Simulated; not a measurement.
# Mo3W: what a guessed cell relaxes into

The task: take a trial cell of Mo3W to zero force and stress, then test the end with a random kick.

Method: DFT PBE, scalar-relativistic, plane waves, PAW.

## 1. The system as given

Symmetry: P4/mmm, No. 123, tetragonal system. Conventional cell: a = 4.654 Å, b = 4.654 Å, c = 3.291 Å, α = 90.00°, β = 90.00°, γ = 90.00°. Mo (site symmetry mmm) is surrounded by 4 Mo at 2.85 Å and 4 W at 2.85 Å. Mo (site symmetry 4/mmm) is surrounded by 8 Mo at 2.85 Å. W (site symmetry 4/mmm) has 8 Mo at 2.85 Å as nearest neighbours.

As a file:

```
Mo W
1.0
     4.65442    0.00000    0.00000
     0.00000    4.65442    0.00000
     0.00000    0.00000    3.29117
Mo W
3 1
Direct
  0.00000 0.50000 0.00000
  0.00000 0.00000 0.50000
  0.50000 0.00000 0.00000
  0.50000 0.50000 0.50000
```

The start is an ordering of an alloy on its end members' structure types: elements ordered on the sites of the Ba type, Mo/W on Ba (P4/mmm, No. 123).

## 2. Probe: one point on a coarse mesh

Contents of input.yaml:

```yaml
crystal:
  lattice:
    - [4.65442096, 0.0, 0.0]
    - [0.0, 4.65442096, 0.0]
    - [0.0, 0.0, 3.29117262]
  atoms:
    - { symbol: Mo, position: [0.0, 0.5, 0.0] }
    - { symbol: Mo, position: [0.0, 0.0, 0.5] }
    - { symbol: Mo, position: [0.5, 0.0, 0.0] }
    - { symbol: W, position: [0.5, 0.5, 0.5] }
basis:
  ecutwfc: 420
kpoints:
  mp_grid: { grid: [4, 4, 6] }
hamiltonian:
  xc: pbe
scf:
  occupations: { method: gaussian, width: 0.1 }
  lower_state_search: "off"
output:
  forces: true
  stress: true
  eigenvalues: true
```

Command:

```console
dft run input.yaml --threads 1 --pin off --max-ram 2560MiB --backend cpu --events-out ev --progress --plain --runs-dir out
```

Log, shortened:

```text
Warning: RAYON_NUM_THREADS=1 ignored (pool sized by the plan → 1); use --threads N
[...]
Pseudopotentials: kind: paw
Pseudopotential: Mo, paw, valence charge 14, recommended cutoff 420 eV (normal), Mo.paw
Pseudopotential: W, paw, valence charge 14, recommended cutoff 420 eV (normal), W.paw
Functional definition: PBE
[...]
Crystal: 4 atoms, lattice volume = 71.299 Å³
Basis set: ecut = 420 eV, 1419 PW (Γ), exchange–correlation on 64×64×48 points (8 copies of the dense FFT grid, shifted against one another)
Bands: 34, of which v1, the nominal top of the filled ones, is band 28 counted from 1 (27 counted from 0)
Symmetry: 16 space group operations
Space group: P4/mmm (ITA 123), of the structure as read, at distance tolerance 4.1e-5 Å
[...]
SCF converged after 6 iterations
Free energy (F): -25252.253774 eV
[...]
E sigma→0 (E₀):  -25252.244415 eV
Entropy (-TS):   -0.018720 eV (-4.680 meV/atom)
Fermi energy:    18.534117 eV
[...]
--- Forces (eV/Å), atoms counted from 1 ---
  atom   1  Mo     0.00000000    -0.00000000     0.00000000
  atom   2  Mo    -0.00000000    -0.00000000     0.00000000
  atom   3  Mo     0.00000000     0.00000000     0.00000000
  atom   4  W      0.00000000     0.00000000     0.00000000
[...]
--- Stress (GPa, compression-positive) ---
      -24.402247       0.000000       0.000000
        0.000000     -24.402247       0.000000
        0.000000       0.000000     -23.846043
  P = ⅓ Tr σ = -24.2168 GPa (-242.168 kbar)
--- Band table (eV; the first three rows and the last of 24) ---
[...]
```

It took 1.4 s on 1 thread of Intel Xeon 6975P-C (Granite Rapids), shared host; peak memory 0.38 GiB.

From the probe: pressure -24.2 GPa, largest force 0.00 eV/Å, gap on this mesh none (metal). A guess like this is first relaxed loosely on the coarse mesh.

## 3. Rough relaxation on the coarse mesh

Edit input.yaml of step 2 so:

```diff
@@ -23 +23,6 @@
   eigenvalues: true
+relax:
+  adjacent_minimum: "off"
+  f_tol: 0.04
+  max_steps: 70
+  cell: { stress_tol: 0.4 }
```

Command:

```console
dft run input.yaml --threads 1 --pin off --max-ram 2560MiB --backend cpu --events-out ev --progress --plain --runs-dir out
```

Log:

```text
Warning: RAYON_NUM_THREADS=1 ignored (pool sized by the plan → 1); use --threads N
Engine: dft, x86_64-unknown-linux-gnu
[... 4 set-up lines as earlier in the session ...]
  parameter kappa = 0.804
  parameter beta = 0.06672455060314922
  exchange = pbe_x(kappa = kappa, mu = beta*pi^2/3)
  correlation = pbe_c(beta = beta)
Crystal: 4 atoms, lattice volume = 71.299 Å³
Basis set: ecut = 420 eV, 1419 PW (Γ), exchange–correlation on 64×64×48 points (8 copies of the dense FFT grid, shifted against one another)
Bands: 34, of which v1, the nominal top of the filled ones, is band 28 counted from 1 (27 counted from 0)
[... 2 set-up lines as earlier in the session ...]
k-points: 24 of 96
Non-local potential: Mo, projectors of the file, l = 0: 3, l = 1: 2, l = 2: 2, l = 3: 1
Non-local potential: W, projectors of the file, l = 0: 3, l = 1: 2, l = 2: 2, l = 3: 1
PAW form: soft (Blöchl's): semilocal exchange-correlation on the pseudo side does not see the compensation charge
PAW one-centre angular grid: Mo, 590 points (default); XC on 64 Gauss nodes
PAW one-centre angular grid: W, 590 points (default); XC on 64 Gauss nodes
Initial density: superposition of atomic densities (neutral atoms: chi_scale 0, normalization atom), corrected by the library's trained network
Initial wavefunctions: pseudopotential atomic-orbital guess
Functional: x = pbe(κ = 0.804, μ = 0.2195149727645171), c = pbe(β = 0.06672455060314922)
SCF iter   1: F=—  HF=-25252.257133 eV  |F-HF|=—  |Δ(HF+E_count)|=         —  Δρ=4.80e-3  dr2=3.76e-2  ethr=1.77e-3  ⟨swp⟩=4.5  Hψ=3168  notcnv=0
preconditioner: auto → Kerker (q_TF=auto, 2.621 Å⁻¹)  [metal: Δε(μ)=0.053 eV  Ē_g=3.922 eV  σ=0.100 eV  W_gap=0.28  n_scr=18 (ndim 8)  ℏωp=21.5 eV  f_vac=0.000  D(μ)=3.56/eV (n_scr^D=30)]
SCF iter   2: F=—  HF=-25252.254537 eV  |F-HF|=—  |Δ(HF+E_count)|=   2.60e-3  Δρ=2.27e-3  dr2=7.53e-3  ethr=6.72e-5  ⟨swp⟩=1.0  Hψ=1009  notcnv=0
SCF iter   3: F=—  HF=-25252.253753 eV  |F-HF|=—  |Δ(HF+E_count)|=   7.84e-4  Δρ=3.83e-4  dr2=9.29e-5  ethr=1.35e-5  ⟨swp⟩=2.0  Hψ=966  notcnv=0
SCF iter   4: F=—  HF=-25252.253774 eV  |F-HF|=—  |Δ(HF+E_count)|=   2.15e-5  Δρ=5.63e-5  dr2=2.53e-6  ethr=1.66e-7  ⟨swp⟩=2.0  Hψ=1045  notcnv=0
iter 5 did not close the SCF: its close was put off for the readings that it lacked (scf_convergence_deferred on its scf_iter line)
SCF iter   5: F=-25252.253774 eV  HF=-25252.253774 eV  |F-HF|=3.82e-8  |Δ(HF+E_count)|=   7.95e-8  Δρ=1.13e-5  dr2=8.53e-8  ethr=4.53e-9  ⟨swp⟩=2.0  Hψ=1004  notcnv=0
SCF iter   6: F=-25252.253774 eV  HF=-25252.253774 eV  |F-HF|=2.41e-9  |Δ(HF+E_count)|=   1.47e-8  Δρ=2.65e-6  dr2=5.38e-9  ethr=1.52e-10  ⟨swp⟩=4.8  Hψ=2994  notcnv=0
SCF 1 converged in 6 iterations: F = -25252.253774 eV  dr2 = 5.38e-9
relax step   1: F+E_penalty+E_count = -25252.25377437 eV  Δ(F+E_penalty+E_count) = +0.000e0 eV  max|allowed force component| = 3.451e-29 eV/Å  Δτ_max = 0.0000 Å  P = -24.217 GPa  Ω = 71.299 Å³  (6 SCF iters, dr2 threshold 1.00e-7 eV, accepted)
Crystal: 4 atoms, lattice volume = 61.446 Å³
Basis set: ecut = 420 eV, 1195 PW (Γ), exchange–correlation on 64×64×48 points (8 copies of the dense FFT grid, shifted against one another)
Initial density: handed on by an earlier stage of this run
Initial wavefunctions: those handed on with the density
iter 1 solved again at ethr=2.29e-4 eV; its pass at ethr=3.10e-3 eV (dr2=1.28e-1 eV) is discarded
SCF iter   1: F=—  HF=-25252.842000 eV  |F-HF|=—  |Δ(HF+E_count)|=         —  Δρ=1.13e-2  dr2=1.28e-1  ethr=2.29e-4  ⟨swp⟩=1.0  Hψ=4576  notcnv=0
preconditioner: auto → Kerker (q_TF=auto, 2.686 Å⁻¹)  [metal: Δε(μ)=0.029 eV  Ē_g=4.639 eV  σ=0.100 eV  W_gap=0.16  n_scr=18 (ndim 8)  ℏωp=23.2 eV  f_vac=0.000  D(μ)=3.73/eV (n_scr^D=38)]
SCF iter   2: F=—  HF=-25252.835028 eV  |F-HF|=—  |Δ(HF+E_count)|=   6.97e-3  Δρ=6.10e-3  dr2=3.03e-2  ethr=2.29e-4  ⟨swp⟩=1.3  Hψ=826  notcnv=0
SCF iter   3: F=—  HF=-25252.833814 eV  |F-HF|=—  |Δ(HF+E_count)|=   1.21e-3  Δρ=9.32e-4  dr2=4.02e-4  ethr=5.41e-5  ⟨swp⟩=2.0  Hψ=973  notcnv=0
SCF iter   4: F=—  HF=-25252.833813 eV  |F-HF|=—  |Δ(HF+E_count)|=   8.02e-7  Δρ=1.14e-4  dr2=4.29e-6  ethr=7.18e-7  ⟨swp⟩=2.2  Hψ=1146  notcnv=0
SCF iter   5: F=—  HF=-25252.833809 eV  |F-HF|=—  |Δ(HF+E_count)|=   4.56e-6  Δρ=1.21e-5  dr2=6.87e-8  ethr=7.66e-9  ⟨swp⟩=2.8  Hψ=1458  notcnv=0
SCF iter   6: F=-25252.833809 eV  HF=-25252.833809 eV  |F-HF|=2.19e-9  |Δ(HF+E_count)|=   6.46e-9  Δρ=3.17e-6  dr2=5.79e-9  ethr=1.23e-10  ⟨swp⟩=2.4  Hψ=2873  notcnv=0
SCF 2 converged in 6 iterations: F = -25252.833809 eV  dr2 = 5.79e-9
relax step   2: F+E_penalty+E_count = -25252.83380856 eV  Δ(F+E_penalty+E_count) = -5.800e-1 eV  max|allowed force component| = 2.012e-29 eV/Å  Δτ_max = 0.0000 Å  P = +10.138 GPa  Ω = 61.446 Å³  energy of the carried Pulay correction = +2.775e-3 eV  (6 SCF iters, dr2 threshold 4.00e-7 eV, accepted)
Crystal: 4 atoms, lattice volume = 64.055 Å³
Basis set: ecut = 420 eV, 1243 PW (Γ), exchange–correlation on 64×64×48 points (8 copies of the dense FFT grid, shifted against one another)
iter 1 solved again at ethr=2.27e-5 eV; its pass at ethr=3.10e-3 eV (dr2=1.27e-2 eV) is discarded
SCF iter   1: F=—  HF=-25252.896961 eV  |F-HF|=—  |Δ(HF+E_count)|=         —  Δρ=3.45e-3  dr2=1.26e-2  ethr=2.27e-5  ⟨swp⟩=1.0  Hψ=3805  notcnv=0
preconditioner: auto → Kerker (q_TF=auto, 2.668 Å⁻¹)  [metal: Δε(μ)=0.073 eV  Ē_g=4.417 eV  σ=0.100 eV  W_gap=0.37  n_scr=18 (ndim 8)  ℏωp=22.7 eV  f_vac=0.000  D(μ)=4.05/eV (n_scr^D=38)]
SCF iter   2: F=—  HF=-25252.896339 eV  |F-HF|=—  |Δ(HF+E_count)|=   6.22e-4  Δρ=1.84e-3  dr2=2.99e-3  ethr=2.25e-5  ⟨swp⟩=1.3  Hψ=828  notcnv=0
SCF iter   3: F=—  HF=-25252.896259 eV  |F-HF|=—  |Δ(HF+E_count)|=   8.01e-5  Δρ=2.82e-4  dr2=2.79e-5  ethr=5.33e-6  ⟨swp⟩=2.0  Hψ=1009  notcnv=0
SCF iter   4: F=—  HF=-25252.896260 eV  |F-HF|=—  |Δ(HF+E_count)|=   6.82e-7  Δρ=3.90e-5  dr2=6.99e-7  ethr=4.98e-8  ⟨swp⟩=2.9  Hψ=1557  notcnv=0
iter 5 did not close the SCF: its close was put off for the readings that it lacked (scf_convergence_deferred on its scf_iter line)
SCF iter   5: F=-25252.896260 eV  HF=-25252.896260 eV  |F-HF|=3.46e-8  |Δ(HF+E_count)|=   9.10e-8  Δρ=8.44e-6  dr2=4.78e-8  ethr=1.25e-9  ⟨swp⟩=2.0  Hψ=1347  notcnv=0
SCF iter   6: F=-25252.896260 eV  HF=-25252.896260 eV  |F-HF|=1.02e-9  |Δ(HF+E_count)|=   6.89e-9  Δρ=2.03e-6  dr2=2.35e-9  ethr=8.53e-11  ⟨swp⟩=1.9  Hψ=2427  notcnv=0
SCF 3 converged in 6 iterations: F = -25252.896260 eV  dr2 = 2.35e-9
relax step   3: F+E_penalty+E_count = -25252.89625966 eV  Δ(F+E_penalty+E_count) = -6.245e-2 eV  max|allowed force component| = 5.522e-30 eV/Å  Δτ_max = 0.0000 Å  P = -1.896 GPa  Ω = 64.055 Å³  energy of the carried Pulay correction = +2.001e-3 eV  (6 SCF iters, dr2 threshold 4.00e-7 eV, accepted)
Crystal: 4 atoms, lattice volume = 63.722 Å³
iter 1 solved again at ethr=4.82e-7 eV; its pass at ethr=3.10e-3 eV (dr2=2.70e-4 eV) is discarded
SCF iter   1: F=—  HF=-25252.899287 eV  |F-HF|=—  |Δ(HF+E_count)|=         —  Δρ=6.16e-4  dr2=2.12e-4  ethr=4.82e-7  ⟨swp⟩=3.0  Hψ=4161  notcnv=0
preconditioner: auto → Kerker (q_TF=auto, 2.670 Å⁻¹)  [metal: Δε(μ)=0.097 eV  Ē_g=4.446 eV  σ=0.100 eV  W_gap=0.43  n_scr=18 (ndim 8)  ℏωp=22.8 eV  f_vac=0.000  D(μ)=3.95/eV (n_scr^D=38)]
SCF iter   2: F=—  HF=-25252.899276 eV  |F-HF|=—  |Δ(HF+E_count)|=   1.17e-5  Δρ=3.44e-4  dr2=5.36e-5  ethr=3.79e-7  ⟨swp⟩=1.2  Hψ=821  notcnv=0
SCF iter   3: F=—  HF=-25252.899276 eV  |F-HF|=—  |Δ(HF+E_count)|=   2.79e-8  Δρ=4.88e-5  dr2=9.33e-7  ethr=9.57e-8  ⟨swp⟩=1.9  Hψ=911  notcnv=0
iter 4 did not close the SCF: its close was put off for the readings that it lacked (scf_convergence_deferred on its scf_iter line)
SCF iter   4: F=-25252.899276 eV  HF=-25252.899276 eV  |F-HF|=2.14e-9  |Δ(HF+E_count)|=   4.32e-8  Δρ=6.84e-6  dr2=1.60e-8  ethr=1.67e-9  ⟨swp⟩=2.3  Hψ=1179  notcnv=0
iter 5 did not close the SCF: its close was put off for the readings that it lacked (scf_convergence_deferred on its scf_iter line)
SCF iter   5: F=-25252.899276 eV  HF=-25252.899276 eV  |F-HF|=2.55e-10  |Δ(HF+E_count)|=   1.04e-9  Δρ=1.15e-6  dr2=7.09e-10  ethr=2.85e-11  ⟨swp⟩=2.4  Hψ=1154  notcnv=0
SCF iter   6: F=-25252.899276 eV  HF=-25252.899276 eV  |F-HF|=2.18e-11  |Δ(HF+E_count)|=  7.64e-11  Δρ=2.25e-7  dr2=3.61e-11  ethr=1.27e-12  ⟨swp⟩=1.0  Hψ=1927  notcnv=0
SCF 4 converged in 6 iterations: F = -25252.899276 eV  dr2 = 3.61e-11
relax step   4: F+E_penalty+E_count = -25252.89927561 eV  Δ(F+E_penalty+E_count) = -3.016e-3 eV  max|allowed force component| = 3.944e-30 eV/Å  Δτ_max = 0.0000 Å  P = -0.503 GPa  Ω = 63.722 Å³  energy of the carried Pulay correction = +2.098e-3 eV  (6 SCF iters, dr2 threshold 4.00e-7 eV, accepted)
Crystal: 4 atoms, lattice volume = 63.607 Å³
iter 1 solved again at ethr=5.28e-8 eV; its pass at ethr=3.10e-3 eV (dr2=2.96e-5 eV) is discarded
SCF iter   1: F=—  HF=-25252.899529 eV  |F-HF|=—  |Δ(HF+E_count)|=         —  Δρ=1.60e-4  dr2=2.55e-5  ethr=5.28e-8  ⟨swp⟩=3.0  Hψ=3980  notcnv=0
preconditioner: auto → Kerker (q_TF=auto, 2.671 Å⁻¹)  [metal: Δε(μ)=0.096 eV  Ē_g=4.455 eV  σ=0.100 eV  W_gap=0.43  n_scr=18 (ndim 8)  ℏωp=22.8 eV  f_vac=0.000  D(μ)=3.95/eV (n_scr^D=38)]
SCF iter   2: F=—  HF=-25252.899523 eV  |F-HF|=—  |Δ(HF+E_count)|=   5.32e-6  Δρ=8.68e-5  dr2=5.89e-6  ethr=4.55e-8  ⟨swp⟩=1.2  Hψ=822  notcnv=0
iter 3 did not close the SCF: its close was put off for the readings that it lacked (scf_convergence_deferred on its scf_iter line)
SCF iter   3: F=-25252.899523 eV  HF=-25252.899523 eV  |F-HF|=3.58e-8  |Δ(HF+E_count)|=   1.94e-7  Δρ=1.31e-5  dr2=9.74e-8  ethr=1.05e-8  ⟨swp⟩=2.0  Hψ=941  notcnv=0
iter 4 did not close the SCF: its close was put off for the readings that it lacked (scf_convergence_deferred on its scf_iter line)
SCF iter   4: F=-25252.899523 eV  HF=-25252.899523 eV  |F-HF|=2.62e-10  |Δ(HF+E_count)|=   1.78e-9  Δρ=1.98e-6  dr2=1.53e-9  ethr=1.74e-10  ⟨swp⟩=2.2  Hψ=1065  notcnv=0
iter 5 did not close the SCF: its close was put off for the readings that it lacked (scf_convergence_deferred on its scf_iter line)
SCF iter   5: F=-25252.899523 eV  HF=-25252.899523 eV  |F-HF|=3.27e-11  |Δ(HF+E_count)|=  3.64e-12  Δρ=3.37e-7  dr2=5.91e-11  ethr=2.74e-12  ⟨swp⟩=2.1  Hψ=1157  notcnv=0
SCF iter   6: F=-25252.899523 eV  HF=-25252.899523 eV  |F-HF|=3.64e-12  |Δ(HF+E_count)|=  7.28e-12  Δρ=7.67e-8  dr2=4.55e-12  ethr=1.00e-12  ⟨swp⟩=1.0  Hψ=1728  notcnv=0
SCF 5 converged in 6 iterations: F = -25252.899523 eV  dr2 = 4.55e-12
relax step   5: F+E_penalty+E_count = -25252.89952326 eV  Δ(F+E_penalty+E_count) = -2.476e-4 eV  max|allowed force component| = 4.497e-29 eV/Å  Δτ_max = 0.0000 Å  P = -0.013 GPa  Ω = 63.607 Å³  energy of the carried Pulay correction = +2.132e-3 eV  (6 SCF iters, dr2 threshold 4.00e-7 eV, accepted)
Basis set: ecut = 420 eV, 1243 PW (Γ), exchange–correlation on 60×60×48 points (8 copies of the dense FFT grid, shifted against one another)
Initial wavefunctions: pseudopotential atomic-orbital guess (no wavefunctions were taken with the density)
iter 1 solved again at ethr=1.00e-8 eV; its pass at ethr=3.10e-3 eV (dr2=5.61e-6 eV) is discarded
SCF iter   1: F=—  HF=-25252.897158 eV  |F-HF|=—  |Δ(HF+E_count)|=         —  Δρ=2.67e-4  dr2=6.21e-6  ethr=1.00e-8  ⟨swp⟩=3.6  Hψ=5650  notcnv=0
preconditioner: auto → Kerker (q_TF=auto, 2.671 Å⁻¹)  [metal: Δε(μ)=0.095 eV  Ē_g=4.455 eV  σ=0.100 eV  W_gap=0.43  n_scr=18 (ndim 8)  ℏωp=22.8 eV  f_vac=0.000  D(μ)=3.95/eV (n_scr^D=38)]
SCF iter   2: F=—  HF=-25252.897251 eV  |F-HF|=—  |Δ(HF+E_count)|=   9.29e-5  Δρ=1.42e-4  dr2=1.69e-6  ethr=1.00e-8  ⟨swp⟩=1.0  Hψ=816  notcnv=0
SCF iter   3: F=—  HF=-25252.897252 eV  |F-HF|=—  |Δ(HF+E_count)|=   7.43e-7  Δρ=5.87e-6  dr2=5.80e-9  ethr=3.02e-9  ⟨swp⟩=2.5  Hψ=1438  notcnv=0
iter 4 did not close the SCF: its close was put off for the readings that it lacked (scf_convergence_deferred on its scf_iter line)
SCF iter   4: F=-25252.897252 eV  HF=-25252.897252 eV  |F-HF|=7.28e-12  |Δ(HF+E_count)|=   4.06e-9  Δρ=1.34e-6  dr2=5.20e-10  ethr=1.04e-11  ⟨swp⟩=1.5  Hψ=868  notcnv=0
iter 5 did not close the SCF: its close was put off for the readings that it lacked (scf_convergence_deferred on its scf_iter line)
SCF iter   5: F=-25252.897252 eV  HF=-25252.897252 eV  |F-HF|=3.64e-12  |Δ(HF+E_count)|=  3.27e-11  Δρ=1.31e-7  dr2=7.59e-12  ethr=1.00e-12  ⟨swp⟩=2.0  Hψ=1284  notcnv=0
SCF iter   6: F=-25252.897252 eV  HF=-25252.897252 eV  |F-HF|=0.00e0  |Δ(HF+E_count)|=  3.64e-12  Δρ=2.01e-8  dr2=9.72e-14  ethr=1.00e-12  ⟨swp⟩=1.2  Hψ=1733  notcnv=0
SCF 6 converged in 6 iterations: F = -25252.897252 eV  dr2 = 9.72e-14
relax step   6: F+E_penalty+E_count = -25252.89725214 eV  Δ(F+E_penalty+E_count) = +2.271e-3 eV  max|allowed force component| = 6.548e-29 eV/Å  Δτ_max = 0.0000 Å  P = -0.008 GPa  Ω = 63.607 Å³  stress off target by 1.80e-2 GPa  SCF on the basis re-selected at this cell (its energy is not comparable with the rows above)  (6 SCF iters)
basis re-selected at this cell: Δ(F+E_penalty+E_count) = +2.271e-3 eV, ΔP = +0.005 GPa vs the last step (what re-selecting the basis moved, of the pressure what is left beyond the Pulay correction that the steps carried, after the strain that the cell walked since its last selection, with what the two solves' SCF thresholds leave and, on support functions, any second-order correction that the steps lacked; it is no measure of the basis error at this ecutwfc). The dense FFT grid was sized anew with the basis: this SCF ran on 30×30×24 points, the steps before it on 32×32×24, so part of this shift can come from that change (see relax.cell in the input reference). This SCF's stress stands 1.80e-2 GPa from its target on what of the cell is left free (relax.cell.stress_tol is 4.00e-1 GPa) and its largest allowed force component is 6.55e-29 eV/Å (relax.f_tol is 4.00e-2 eV/Å): within both
SCF converged after 6 iterations
Free energy (F): -25252.897252 eV
Harris-Foulkes:  -25252.897252 eV  (|F-HF|=0.00e0)
Internal energy: -25252.877507 eV  (E = F + TS)
E sigma→0 (E₀):  -25252.887380 eV
Entropy (-TS):   -0.019745 eV (-4.936 meV/atom)
Fermi energy:    21.221294 eV
--- Per-component energies (eV) ---
  E_band       = -264.456482
  E_kinetic    = 1770.436278
  E_local      = -2987.711398  (includes V_loc(G=0)·N_el)
  E_nonlocal   = 427.617652
  E_hartree    = 1003.303277
  E_xc         = -817.105043
  E_vxc        = -925.431891  (∫ρ·V_xc dr)
  E_paw        = -18165.710466  (= ΣΔE_a)
  E_vpaw       = -555.973739  (= ΣTr[D̂ρ^β])
  E_aug_tail   = 0.000064  (compensation charges beyond the density's cutoff)
  E_ewald      = -6483.707871
  E_smearing   = -0.019745  (= −TS)
  E_closure    = 0.000000  (closes the sum)
  Σ components = -25252.897252   (vs F -25252.897252, Δ=0.00e0)
--- Forces (eV/Å), atoms counted from 1 ---
  atom   1  Mo     0.00000000    -0.00000000     0.00000000
  atom   2  Mo     0.00000000     0.00000000     0.00000000
  atom   3  Mo     0.00000000    -0.00000000    -0.00000000
  atom   4  W     -0.00000000    -0.00000000    -0.00000000
  max |Σ_I F_I| component: 7.69e-29 eV/Å
--- Stress (GPa, compression-positive) ---
       -0.017960      -0.000000      -0.000000
       -0.000000      -0.017960      -0.000000
       -0.000000      -0.000000       0.012027
  P = ⅓ Tr σ = -0.0080 GPa (-0.080 kbar)
--- Band table (eV; the first three rows and the last of 24) ---
  k-point 0: bands = ["-52.9147", "-40.0876", "-39.8456", "-39.7745", "-17.2576", "-17.2576", "-17.0920", "-14.5867", "-14.5867", "-14.2103", "-13.8517", "-13.8517", "-13.8234", "-13.5551", "-13.4569", "-13.4569", "13.2467", "15.5870", "15.7237", "15.7710", "15.8107", "17.7403", "17.7403", "19.8188", "19.8188", "19.8570", "22.5003", "22.5003", "22.7556", "22.8100", "22.9115", "23.1722", "23.4358", "23.9048"]
  k-point 1: bands = ["-52.9124", "-40.0648", "-39.8408", "-39.7892", "-17.2332", "-17.2332", "-17.1394", "-14.5151", "-14.5151", "-14.2332", "-13.8858", "-13.8736", "-13.8736", "-13.6672", "-13.5291", "-13.5291", "13.8598", "16.0489", "16.1538", "16.2850", "16.3779", "17.7314", "17.7314", "19.7950", "19.7950", "20.1288", "21.3227", "21.3227", "22.0682", "22.9610", "23.0575", "23.4380", "23.4655", "23.8483"]
  k-point 2: bands = ["-52.9080", "-40.0076", "-39.8314", "-39.8302", "-17.2329", "-17.1833", "-17.1833", "-14.3203", "-14.3203", "-14.2474", "-14.0089", "-13.9277", "-13.9277", "-13.9188", "-13.7157", "-13.7157", "15.4210", "17.0016", "17.1735", "17.6069", "17.6957", "17.8803", "17.8803", "19.6563", "19.6563", "19.9442", "19.9442", "20.3433", "20.9154", "21.9111", "21.9111", "23.3234", "23.4163", "23.5256"]
  k-point 23: bands = ["-52.9057", "-39.9621", "-39.8464", "-39.8464", "-17.3869", "-17.2190", "-17.2190", "-14.7761", "-14.4657", "-14.4657", "-13.9464", "-13.8224", "-13.8195", "-13.5761", "-13.5761", "-13.4557", "15.2733", "15.8106", "15.8106", "15.8249", "17.7569", "17.7836", "17.7836", "17.8070", "22.2845", "22.4763", "22.4763", "22.6702", "22.6705", "22.8613", "22.8613", "22.9645", "23.4153", "23.4153"]
--- Relaxed structure (5 steps of the walk, 5 accepted, 1 SCFs on fresh bases) ---
  F+E_penalty+E_count = -25252.89725214 eV   max|allowed force component| = 6.548e-29 eV/Å   (the final SCF, on the basis selected at the relaxed cell)
  cell:  # Å, volume = 63.6067 Å³
    - [4.475572502473625, 1.756448907689599e-33, 0.0]
    - [8.917355992885657e-34, 4.475572502473625, 0.0]
    - [0.0, 0.0, 3.1754520852220507]
  atoms:
    - { symbol: Mo, position: [-1.6385727491513789e-35, 0.49999999999999994, 0.0] }
    - { symbol: Mo, position: [1.7153492774716654e-35, -1.0102174778985074e-38, 0.5] }
    - { symbol: Mo, position: [0.49999999999999994, -1.010217477900927e-38, 0.0] }
    - { symbol: W, position: [0.49999999999999994, 0.49999999999999994, 0.5] }
```

Wall time 9.4 s (1 thread of Intel Xeon 6975P-C (Granite Rapids), shared host); peak memory 0.4 GiB.

The steps of the relaxation:

| step | E - E(step 1) (eV/cell) | largest force component (eV/Å) | pressure (GPa) | volume (Å³) |
| --- | --- | --- | --- | --- |
| 1 | 0.0000 | 0.0000 | -24.22 | 71.30 |
| 2 | -0.5800 | 0.0000 | 10.14 | 61.45 |
| 3 | -0.6425 | 0.0000 | -1.90 | 64.06 |
| 4 | -0.6455 | 0.0000 | -0.50 | 63.72 |
| 5 | -0.6457 | 0.0000 | -0.01 | 63.61 |
| 6 | -0.6435 | 0.0000 | -0.01 | 63.61 |

Step 1 is the start. Step 6 repeats the geometry before it on a plane-wave basis chosen anew for that cell, so its energy need not be comparable with the rows above.

|  | before | after | change |
| --- | --- | --- | --- |
| a (Å) | 4.654 | 4.476 | -3.8 % |
| b (Å) | 4.654 | 4.476 | -3.8 % |
| c (Å) | 3.291 | 3.175 | -3.5 % |
| volume (Å³/atom) | 17.82 | 15.90 | -10.8 % |
| shortest distance (Å) | 2.850 | 2.744 | -3.7 % |
| space group (0.01 Å) | P4/mmm | P4/mmm | same |

Forces and stress were held to the start's 16 operations: a distortion of lower symmetry was not tested.

[end of part 1 of 3]
